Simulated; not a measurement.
# SrHg3: the cost of one run

Computed with an electronic-structure code (DFT PBE, scalar-relativistic, plane waves, PAW, unless a step's input says otherwise).

**1. The structure to begin with**

It takes space group Pm-3m (No. 221, cubic). Conventional cell: a = 4.766 Å, b = 4.766 Å, c = 4.766 Å, α = 90.00°, β = 90.00°, γ = 90.00°. Sr (site symmetry m-3m) has 12 Hg at 3.37 Å as nearest neighbours. Hg (site symmetry 4/mmm) has 4 Sr at 3.37 Å and 8 Hg at 3.37 Å as nearest neighbours.

As a file:

```cif
data_structure
_symmetry_space_group_name_H-M 'Pm-3m'
_symmetry_Int_Tables_number 221
_cell_length_a 4.7655
_cell_length_b 4.7655
_cell_length_c 4.7655
_cell_angle_alpha 90.000
_cell_angle_beta 90.000
_cell_angle_gamma 90.000
_cell_volume 108.22
loop_
_atom_site_label
_atom_site_type_symbol
_atom_site_symmetry_multiplicity
_atom_site_Wyckoff_symbol
_atom_site_fract_x
_atom_site_fract_y
_atom_site_fract_z
_atom_site_occupancy
Sr1 Sr 1 a 0.00000 0.00000 0.00000 1
Hg1 Hg 3 c 0.00000 0.50000 0.50000 1
```

This is candidate A: Cu3Au (L1_2) type (Pm-3m, No. 221).

(A quick probe on a coarse mesh, which set the mesh and smearing, is not shown.)

**3. Relaxing cell and atoms (candidate A)**

input.yaml

```yaml
crystal:
  lattice:
    - [4.7655046895, 0.0, 0.0]
    - [0.0, 4.7655046895, 0.0]
    - [0.0, 0.0, 4.7655046895]
  atoms:
    - { symbol: Sr, position: [0.0, 0.0, 0.0] }
    - { symbol: Hg, position: [0.0, 0.5, 0.5] }
    - { symbol: Hg, position: [0.5, 0.0, 0.5] }
    - { symbol: Hg, position: [0.5, 0.5, 0.0] }
basis:
  ecutwfc: 420
kpoints:
  mp_grid: { grid: [10, 10, 10] }
hamiltonian:
  xc: pbe
scf:
  occupations: { method: gaussian, width: 0.1 }
output:
  forces: true
  stress: true
  eigenvalues: true
  write_density: true
  write_potential: true
  elf: true
  volumetric_format: npy
relax:
  adjacent_minimum: "off"
  f_tol: 0.01
  max_steps: 80
  cell: { stress_tol: 0.05 }
```

Command:

```bash
> dft run input.yaml --threads 1 --pin off --max-ram 2560MiB --backend cpu --events-out ev --progress --plain --runs-dir out
```

What time and memory should one allow on 1 thread of Intel Xeon Platinum 8259CL at 2.50GHz (Skylake/Cascade Lake), shared host?

About 80 s, with a peak of 0.56 GiB.
